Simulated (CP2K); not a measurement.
# GaHSBr (SMILES [SH][Ga][Br]) at PM6

Aim: the vertical ionisation energy of GaHSBr at PM6, from 2 runs. 

The calculation is run with CP2K 2026.2.

5 further runs of the same task are left out: 3 that didn't finish, 2 set aside as unsound or not needed.

### Step 1. The molecule

The species is GaHSBr (4 atoms), meant as a doublet with charge 0. As SMILES, `[SH][Ga][Br]`. Geometry: a GFN2-xTB relaxation, a rough one for these elements and not checked as a minimum.

Bond lengths: S1–Ga2 2.379 Å, Ga2–Br3 2.404 Å, S1–H4 1.332 Å. Angles: S1–Ga2–Br3 113.9°, Ga2–S1–H4 90.4°.

### Step 2. The energy at PM6

The input, job.inp:

```
&GLOBAL
  PROJECT job
  RUN_TYPE ENERGY
  PRINT_LEVEL MEDIUM
&END
&FORCE_EVAL
  METHOD Quickstep
  &DFT
    CHARGE 0
    MULTIPLICITY 2
    UKS T
    &QS
      METHOD PM6
      EPS_DEFAULT 1.0E-10
      &SE
        &COULOMB
          CUTOFF [angstrom] 50
          RC_RANGE [angstrom] 0
        &END
        &EXCHANGE
          CUTOFF [angstrom] 50
          RC_RANGE [angstrom] 0
        &END
      &END
    &END
    &POISSON
      PERIODIC NONE
      POISSON_SOLVER ANALYTIC
    &END
    ! SCF settings
    &SCF
      SCF_GUESS ATOMIC
      EPS_SCF 1.0E-07
      MAX_SCF 150
      ADDED_MOS 4
      &DIAGONALIZATION
        ALGORITHM STANDARD
      &END
      &MIXING
        METHOD DIRECT_P_MIXING
        ALPHA 0.4
      &END
    &END
    &PRINT
      &MOMENTS
        PERIODIC F
        REFERENCE COM
        MAX_MOMENT 1
      &END
      &MO ON
        ENERGIES T
        OCCUPATION_NUMBERS T
        NDIGITS 6
        &EACH
          QS_SCF 0
        &END
        ADD_LAST NUMERIC
      &END
      &HIRSHFELD OFF
      &END
    &END
  &END
  ! structure
  &SUBSYS
    ! vacuum box
    &CELL
      ABC [angstrom] 9.9 11.2 9.7
      PERIODIC NONE
    &END
    &COORD
      S     -0.721330     1.343450    -0.707100
      Ga    -0.805980    -0.987010    -0.235710
      Br     1.086230    -1.798000     1.006520
      H      0.441080     1.441550    -0.063710
    &END
    &TOPOLOGY
      &CENTER_COORDINATES
      &END
    &END
  &END
&END
```

Run with:

```
$ OMP_NUM_THREADS=1 cp2k.psmp -i job.inp > job.out 2>&1
```

Log:

```text
CP2K| version string:                                       CP2K version 2026.2
 CP2K| Input file name                                                   job.inp

 GLOBAL| Basis set file name                                           BASIS_SET
 GLOBAL| Potential file name                                           POTENTIAL
 GLOBAL| Coordinate file name                                      __STD_INPUT__
 GLOBAL| Method name                                                        CP2K
 GLOBAL| Project name                                                        job
 GLOBAL| Run type                                                         ENERGY
 GLOBAL| FFT library                                                       FFTW3
 GLOBAL| Diagonalization library                                       ScaLAPACK
 GLOBAL| Global print level                                               MEDIUM
 GLOBAL| Total number of message passing processes                             1
 GLOBAL| Number of threads for this process                                    1
 GLOBAL| CPU model name                                                  UNKNOWN

 CELL| Volume [angstrom^3]:                                          1075.536000
 CELL| Vector a [angstrom]:       9.900     0.000     0.000   |a| =     9.900000
 CELL| Vector b [angstrom]:       0.000    11.200     0.000   |b| =    11.200000
 CELL| Vector c [angstrom]:       0.000     0.000     9.700   |c| =     9.700000
 CELL| Angle (b,c), alpha [degree]:                                    90.000000
 CELL| Angle (a,c), beta  [degree]:                                    90.000000
 CELL| Angle (a,b), gamma [degree]:                                    90.000000
 CELL| Numerically orthorhombic:                                             YES
 CELL| Periodicity                                                          NONE

 GENERATE|  Preliminary Number of Bonds generated:                             0
 GENERATE|  Achieved consistency in connectivity generation.

                                   2008 - 2015

 SEMIEMPIRICAL|                             Coulomb Integral cutoff/taper values
 SEMIEMPIRICAL| Cutoff [a.u.]                                             94.486
 SEMIEMPIRICAL| Taper  [a.u.]                                             94.486
 SEMIEMPIRICAL| Range  [a.u.]                                              0.000

 SEMIEMPIRICAL|                            Exchange Integral cutoff/taper values
 SEMIEMPIRICAL| Cutoff [a.u.]                                             94.486
 SEMIEMPIRICAL| Taper  [a.u.]                                             94.486
 SEMIEMPIRICAL| Range  [a.u.]                                              0.000

 ATOMIC KIND INFORMATION

  1. Atomic kind: S                                     Number of atoms:       1

     Orbital Basis Set                                             Sulfur_STO-6G

       Number of orbital shell sets:                                           3
       Number of orbital shells:                                               3
       Number of primitive Cartesian functions:                               18
       Number of Cartesian basis functions:                                   10
       Number of spherical basis functions:                                    9
       Norm type:                                                              2

     AE Potential information for                                         Sulfur
       Gaussian exponent of the core charge distribution:               1.922338
       Electronic configuration (s p d ...):                       2   4   0   0

  2. Atomic kind: Ga                                    Number of atoms:       1

     Orbital Basis Set                                            Gallium_STO-6G

       Number of orbital shell sets:                                           2
       Number of orbital shells:                                               2
       Number of primitive Cartesian functions:                               12
       Number of Cartesian basis functions:                                    4
       Number of spherical basis functions:                                    4
       Norm type:                                                              2

     AE Potential information for                                        Gallium
       Gaussian exponent of the core charge distribution:               1.259763
       Electronic configuration (s p d ...):                       2   1   0   0

  3. Atomic kind: Br                                    Number of atoms:       1

     Orbital Basis Set                                            Bromine_STO-6G

       Number of orbital shell sets:                                           3
       Number of orbital shells:                                               3
       Number of primitive Cartesian functions:                               18
       Number of Cartesian basis functions:                                   10
       Number of spherical basis functions:                                    9
       Norm type:                                                              2

     AE Potential information for                                        Bromine
       Gaussian exponent of the core charge distribution:               1.538935
       Electronic configuration (s p d ...):                       2   5   0   0

  4. Atomic kind: H                                     Number of atoms:       1

     Orbital Basis Set                                           Hydrogen_STO-6G

       Number of orbital shell sets:                                           1
       Number of orbital shells:                                               1
       Number of primitive Cartesian functions:                                6
       Number of Cartesian basis functions:                                    1
       Number of spherical basis functions:                                    1
       Norm type:                                                              2

     AE Potential information for                                       Hydrogen
       Gaussian exponent of the core charge distribution:              12.500000
       Electronic configuration (s p d ...):                       1   0   0   0

 MOLECULE KIND INFORMATION

 All atoms are their own molecule, skipping detailed information

 TOTAL NUMBERS AND MAXIMUM NUMBERS

  Total number of            - Atomic kinds:                                   4
                             - Atoms:                                          4
                             - Shell sets:                                     9
                             - Shells:                                         9
                             - Primitive Cartesian functions:                 54
                             - Cartesian basis functions:                     25
                             - Spherical basis functions:                     23

  Maximum angular momentum of the orbital basis functions:                     2

 MODULE QUICKSTEP: ATOMIC COORDINATES IN ANGSTROM

   Atom Kind Element         X             Y             Z       Z(eff)     Mass
      1    1 S    16      4.088545      7.121675      3.993190   6.0000  32.0650
      2    2 Ga   31      4.003895      4.791215      4.464580   3.0000  69.7230
      3    3 Br   35      5.896105      3.980225      5.706810   7.0000  79.9040
      4    4 H     1      5.250955      7.219775      4.636580   1.0000   1.0079

 SCF PARAMETERS         Density guess:                                    ATOMIC
                        --------------------------------------------------------
                        max_scf:                                             150
                        max_scf_history:                                       0
                        max_diis:                                              4
                        --------------------------------------------------------
                        eps_scf:                                        1.00E-07
                        eps_scf_history:                                0.00E+00
                        eps_diis:                                       1.00E-01
                        eps_eigval:                                     1.00E-05
                        --------------------------------------------------------
                        level_shift [a.u.]:                             0.000000
                        added MOs                                         4    4
                        --------------------------------------------------------
                        Mixing method:                           DIRECT_P_MIXING
                        --------------------------------------------------------
                        No outer SCF

 PW_GRID| Information for grid number                                          1
 PW_GRID| Cutoff [a.u.]                                                      1.0
 PW_GRID| spherical cutoff:                                                   NO
 PW_GRID|   Bounds   1             -4       4                Points:           9
 PW_GRID|   Bounds   2             -4       4                Points:           9
 PW_GRID|   Bounds   3             -4       4                Points:           9
 PW_GRID| Volume element (a.u.^3)   9.956         Volume (a.u.^3)      7258.0768
 PW_GRID| Grid span                                                    FULLSPACE

 POISSON| Solver                                                        ANALYTIC
 POISSON| Periodicity                                                       NONE

 Extrapolation method: initial_guess

 Spin 1

 Number of electrons:                                                          9
 Number of occupied orbitals:                                                  9
 Number of molecular orbitals:                                                13

 Spin 2

 Number of electrons:                                                          8
 Number of occupied orbitals:                                                  8
 Number of molecular orbitals:                                                12

 Number of orbital functions:                                                 23
 Number of independent orbital functions:                                     23

 SCF WAVEFUNCTION OPTIMIZATION

  Step     Update method      Time    Convergence         Total energy    Change
  ------------------------------------------------------------------------------
     1 P_Mix/Diag. 0.40E+00    0.0     0.60571257       -15.4091353117 -1.54E+01
     2 P_Mix/Diag. 0.40E+00    0.0     0.35784013       -16.1141348712 -7.05E-01
     3 P_Mix/Diag. 0.40E+00    0.0     0.21048658       -16.6183103977 -5.04E-01
     4 P_Mix/Diag. 0.40E+00    0.0     0.12285364       -16.9522165011 -3.34E-01
     5 P_Mix/Diag. 0.40E+00    0.0     0.07079106       -17.1649425305 -2.13E-01
     6 DIIS/Diag.  0.28E-02    0.0     0.05532480       -17.2976477701 -1.33E-01
     7 DIIS/Diag.  0.16E-02    0.0     0.00650035       -17.5077800125 -2.10E-01
     8 DIIS/Diag.  0.26E-02    0.0     0.01193257       -17.5076148878  1.65E-04
     9 DIIS/Diag.  0.11E-02    0.0     0.00266395       -17.5078612500 -2.46E-04
    10 DIIS/Diag.  0.69E-03    0.0     0.00706240       -17.5078915023 -3.03E-05
    11 DIIS/Diag.  0.32E-03    0.0     0.00336253       -17.5079237074 -3.22E-05
    12 DIIS/Diag.  0.11E-03    0.0     0.00112455       -17.5079289181 -5.21E-06
    13 DIIS/Diag.  0.34E-04    0.0     0.00056376       -17.5079297226 -8.04E-07
    14 DIIS/Diag.  0.14E-04    0.0     0.00014128       -17.5079298790 -1.56E-07
    15 DIIS/Diag.  0.70E-05    0.0     0.00003848       -17.5079298917 -1.27E-08
    16 DIIS/Diag.  0.42E-05    0.0     0.00002629       -17.5079298942 -2.49E-09
    17 DIIS/Diag.  0.19E-05    0.0     0.00001623       -17.5079298950 -8.85E-10
    18 DIIS/Diag.  0.10E-05    0.0     0.00000942       -17.5079298954 -3.58E-10
    19 DIIS/Diag.  0.60E-06    0.0     0.00000501       -17.5079298955 -1.03E-10
    20 DIIS/Diag.  0.32E-06    0.0     0.00000183       -17.5079298955 -2.20E-11
    21 DIIS/Diag.  0.22E-06    0.0     0.00000069       -17.5079298955 -3.99E-12
    22 DIIS/Diag.  0.19E-06    0.0     0.00000124       -17.5079298955 -7.60E-13
    23 DIIS/Diag.  0.11E-06    0.0     0.00000119       -17.5079298955 -1.41E-12
    24 DIIS/Diag.  0.17E-06    0.0     0.00000047       -17.5079298955  7.60E-13
    25 DIIS/Diag.  0.14E-06    0.0     0.00000023       -17.5079298955 -5.97E-13
    26 DIIS/Diag.  0.13E-06    0.0     0.00000016       -17.5079298955 -2.66E-13
    27 DIIS/Diag.  0.11E-06    0.0     0.00000008       -17.5079298955 -2.10E-13

  *** SCF run converged in    27 steps ***

  Core-core repulsion energy [eV]:                            431.95309051162923
  Core Hamiltonian energy [eV]:                              -723.10524773581153
  Two-electron integral energy [eV]:                         -370.52568739320793
  Electronic energy [eV]:                                    -908.36809143241555

  Total energy [eV]:                                         -476.41500092078638

  Atomic reference energy [eV]:                               476.27180342148557
  Heat of formation [kcal/mol]:                                -3.30221304366782

 MO| ALPHA EIGENVALUES AND OCCUPATION NUMBERS
 MO|
 MO|  Index      Eigenvalue [a.u.]        Eigenvalue [eV]             Occupation
 MO|      1              -1.103477             -30.027149               1.000000
 MO|      2              -1.016431             -27.658481               1.000000
 MO|      3              -0.630934             -17.168597               1.000000
 MO|      4              -0.509220             -13.856581               1.000000
 MO|      5              -0.439618             -11.962605               1.000000
 MO|      6              -0.416150             -11.324024               1.000000
 MO|      7              -0.411382             -11.194262               1.000000
 MO|      8              -0.365202              -9.937663               1.000000
 MO|      9              -0.357477              -9.727446               1.000000
 MO|     10              -0.042598              -1.159144               0.000000
 MO|     11              -0.020541              -0.558957               0.000000
 MO|     12              -0.004689              -0.127595               0.000000
 MO|     13               0.005465               0.148719               0.000000
 MO| Sum:                                                               9.000000
 MO| E(Fermi):           -0.357477 a.u.         -9.727446 eV
 MO| Band gap:            0.314879 a.u.          8.568302 eV

 MO| BETA EIGENVALUES AND OCCUPATION NUMBERS
 MO|
 MO|  Index      Eigenvalue [a.u.]        Eigenvalue [eV]             Occupation
 MO|      1              -1.049469             -28.557512               1.000000
 MO|      2              -0.976431             -26.570032               1.000000
 MO|      3              -0.588383             -16.010725               1.000000
 MO|      4              -0.498952             -13.577168               1.000000
 MO|      5              -0.411837             -11.206660               1.000000
 MO|      6              -0.411436             -11.195737               1.000000
 MO|      7              -0.393690             -10.712858               1.000000
 MO|      8              -0.359578              -9.784612               1.000000
 MO|      9              -0.121032              -3.293455               0.000000
 MO|     10              -0.030584              -0.832240               0.000000
 MO|     11              -0.011002              -0.299367               0.000000
 MO|     12               0.009306               0.253237               0.000000
 MO| Sum:                                                               8.000000
 MO| E(Fermi):           -0.359578 a.u.         -9.784612 eV
 MO| Band gap:            0.238546 a.u.          6.491157 eV

 POPULATION ANALYSIS

 # Atom  Element  Kind  Atomic population (alpha,beta)   Net charge  Spin moment
      1     S        1           3.338382     2.977874    -0.316256     0.360507
      2     Ga       2           1.531306     1.113559     0.355134     0.417747
      3     Br       3           3.732249     3.506563    -0.238811     0.225686
      4     H        4           0.398064     0.402004     0.199933    -0.003940
 # Total charge and spin         9.000000     8.000000     0.000000

 SE_DIPOLE| Dipole type                                             non-periodic
 SE_DIPOLE| Moment [a.u.]           0.32920721      -0.00641532       0.18337506
 SE_DIPOLE| Moment [Debye]          0.83676118      -0.01630611       0.46609287
 SE_DIPOLE| Derivative [a.u.]       0.00000000       0.00000000       0.00000000

 ENERGY| Total FORCE_EVAL ( QS ) energy [hartree]            -17.507929895524192

 MEMORY| Estimated peak process memory [MiB]                                 138

 -------------------------------------------------------------------------------
 ----                             MULTIGRID INFO                            ----
 -------------------------------------------------------------------------------
 total grid count     :          2970              cutoff [a.u.]            1.00

 -------------------------------------------------------------------------------
 -                                                                             -
 -                                T I M I N G                                  -
 -                                                                             -
 -------------------------------------------------------------------------------
 SUBROUTINE                       CALLS  ASD         SELF TIME        TOTAL TIME
                                MAXIMUM       AVERAGE  MAXIMUM  AVERAGE  MAXIMUM
 CP2K                                 1  1.0    0.003    0.003    0.092    0.092
 qs_energies                          1  2.0    0.000    0.000    0.082    0.082
 scf_env_do_scf                       1  3.0    0.000    0.000    0.080    0.080
 scf_env_do_scf_inner_loop           27  4.0    0.001    0.001    0.080    0.080
 qs_scf_new_mos                      27  5.0    0.000    0.000    0.055    0.055
 calculate_dm_sparse                 54  6.0    0.000    0.000    0.036    0.036
 cp_dbcsr_plus_fm_fm_t               54  7.0    0.000    0.000    0.036    0.036
 dbcsr_multiply_generic              54  8.0    0.002    0.002    0.027    0.027
 qs_ks_update_qs_env                 27  5.0    0.000    0.000    0.020    0.020
 rebuild_ks_matrix                   27  6.0    0.000    0.000    0.020    0.020
 build_se_fock_matrix                27  7.0    0.000    0.000    0.020    0.020
 make_m2s                           108  9.0    0.001    0.001    0.015    0.015
 build_fock_matrix_coulomb           27  8.0    0.003    0.003    0.013    0.013
 dbcsr_finalize                     937 10.3    0.003    0.003    0.009    0.009
 copy_fm_to_dbcsr                   108  8.0    0.000    0.000    0.008    0.008
 -------------------------------------------------------------------------------

 -------------------------------------------------------------------------------
```

Wall time 0.46 s (1 thread of Arm Neoverse N1, shared host); peak memory 0.14 GiB.

[end of part 1 of 2]
